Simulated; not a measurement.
# Y2MnCrO6: the cost of one run

Computed with an electronic-structure code (DFT PBE+U, scalar-relativistic, plane waves, PAW, unless a step's input says otherwise).

### Step 1. Starting point

Symmetry: P2_1/c, No. 14, monoclinic system. The conventional cell has a = 7.624 Å, b = 5.335 Å, c = 5.716 Å, α = 90.00°, β = 90.44°, γ = 90.00°. Y (site symmetry 1) has 6 O at 2.25 to 2.51 Å as nearest neighbours. Mn (site symmetry -1) is surrounded by 6 O at 1.93 to 2.18 Å. Around Cr (site symmetry -1) lie 6 O at 2.01 to 2.06 Å. O (site symmetry 1) is surrounded by 2 Cr at 2.04 to 2.06 Å and 2 Y at 2.31 to 2.50 Å. O (site symmetry 1) has 2 Mn at 1.93 to 2.18 Å and 2 Y at 2.29 to 2.51 Å as nearest neighbours. O (site symmetry 1) is surrounded by 1 Cr at 2.02 Å and 1 Mn at 2.02 Å and 2 Y at 2.25 to 2.32 Å.

The space group P2_1/c holds at a tolerance of 0.01 Å; at 0.001 Å the coordinates give P-1. 

Structure file:

```cif
data_structure
_symmetry_space_group_name_H-M 'P 1'
_symmetry_Int_Tables_number 1
_cell_length_a 5.3348
_cell_length_b 5.7164
_cell_length_c 7.6240
_cell_angle_alpha 89.563
_cell_angle_beta 90.000
_cell_angle_gamma 89.996
_cell_volume 232.50
loop_
_atom_site_label
_atom_site_type_symbol
_atom_site_fract_x
_atom_site_fract_y
_atom_site_fract_z
_atom_site_occupancy
Y1 Y 0.48099 0.92669 0.25017 1
Y2 Y 0.51901 0.07331 0.74983 1
Y3 Y 0.98096 0.57329 0.74983 1
Y4 Y 0.01904 0.42671 0.25017 1
Mn1 Mn 0.50000 0.50000 0.50000 1
Mn2 Mn 0.00000 0.00000 0.50000 1
Cr1 Cr 0.00000 0.00000 0.00000 1
Cr2 Cr 0.50000 0.50000 0.00000 1
O1 O 0.19233 0.69701 0.05785 1
O2 O 0.80767 0.30299 0.94215 1
O3 O 0.69230 0.80296 0.94212 1
O4 O 0.30770 0.19704 0.05788 1
O5 O 0.79639 0.32050 0.55671 1
O6 O 0.20361 0.67950 0.44329 1
O7 O 0.29641 0.17961 0.44327 1
O8 O 0.70359 0.82039 0.55673 1
O9 O 0.61527 0.54115 0.24963 1
O10 O 0.38473 0.45885 0.75037 1
O11 O 0.11503 0.95919 0.75037 1
O12 O 0.88497 0.04081 0.24963 1
```

The structure comes from the Materials Project (structure only).

### Step 2. Self-consistent density

Input file input.yaml:

```yaml
crystal:
  lattice:
    - [5.3348470027, 0.0, 0.0]
    - [0.0003592121, 5.7164027736, 0.0]
    - [3.79819e-05, 0.0582135053, 7.6238121419]
  atoms:
    - { symbol: "Y", position: [0.480987, 0.926687, 0.250168] }
    - { symbol: "Y", position: [0.519013, 0.073313, 0.749832] }
    - { symbol: "Y", position: [0.980961, 0.573288, 0.749826] }
    - { symbol: "Y", position: [0.019039, 0.426712, 0.250174] }
    - { symbol: Mn, position: [0.5, 0.5, 0.5], spin: 4.0 }
    - { symbol: Mn, position: [0.0, 0.0, 0.5], spin: 4.0 }
    - { symbol: Cr, position: [0.0, 0.0, 0.0], spin: -3.0 }
    - { symbol: Cr, position: [0.5, 0.5, 0.0], spin: 3.0 }
    - { symbol: O, position: [0.192332, 0.697011, 0.057846] }
    - { symbol: O, position: [0.807668, 0.302989, 0.942154] }
    - { symbol: O, position: [0.692299, 0.802956, 0.94212] }
    - { symbol: O, position: [0.307701, 0.197044, 0.05788] }
    - { symbol: O, position: [0.796394, 0.320497, 0.556712] }
    - { symbol: O, position: [0.203606, 0.679503, 0.443288] }
    - { symbol: O, position: [0.296412, 0.17961, 0.443268] }
    - { symbol: O, position: [0.703588, 0.82039, 0.556732] }
    - { symbol: O, position: [0.615271, 0.541148, 0.249626] }
    - { symbol: O, position: [0.384729, 0.458852, 0.750374] }
    - { symbol: O, position: [0.11503, 0.959193, 0.750368] }
    - { symbol: O, position: [0.88497, 0.040807, 0.249632] }
magnetization:
  spin_polarized: true
basis:
  ecutwfc: 420
  fft_grid_basis: typed
kpoints:
  mp_grid: { grid: [6, 6, 4] }
hamiltonian:
  xc: pbe
  hubbard:
    sites:
      - { species: Cr, l: d, u_eff: 3.7 }
      - { species: Mn, l: d, u_eff: 3.9 }
  pseudopotentials: { kind: paw }
scf:
  occupations: { method: gaussian, width: 0.05 }
output:
  forces: true
  stress: true
  eigenvalues: true
  bader: true
  write_density: true
  volumetric_format: npy
  populations: true
  elf: true
```

Run with:

```
$ dft run input.yaml --threads 4 --pin off --max-ram 8192MiB --backend cpu --events-out ev --progress --plain --runs-dir out
```

**Question.** How long does this run take on 4 threads of Arm Neoverse N1, shared host, and how much memory does it need?

About 7.4 min, with a peak of 3.7 GiB.
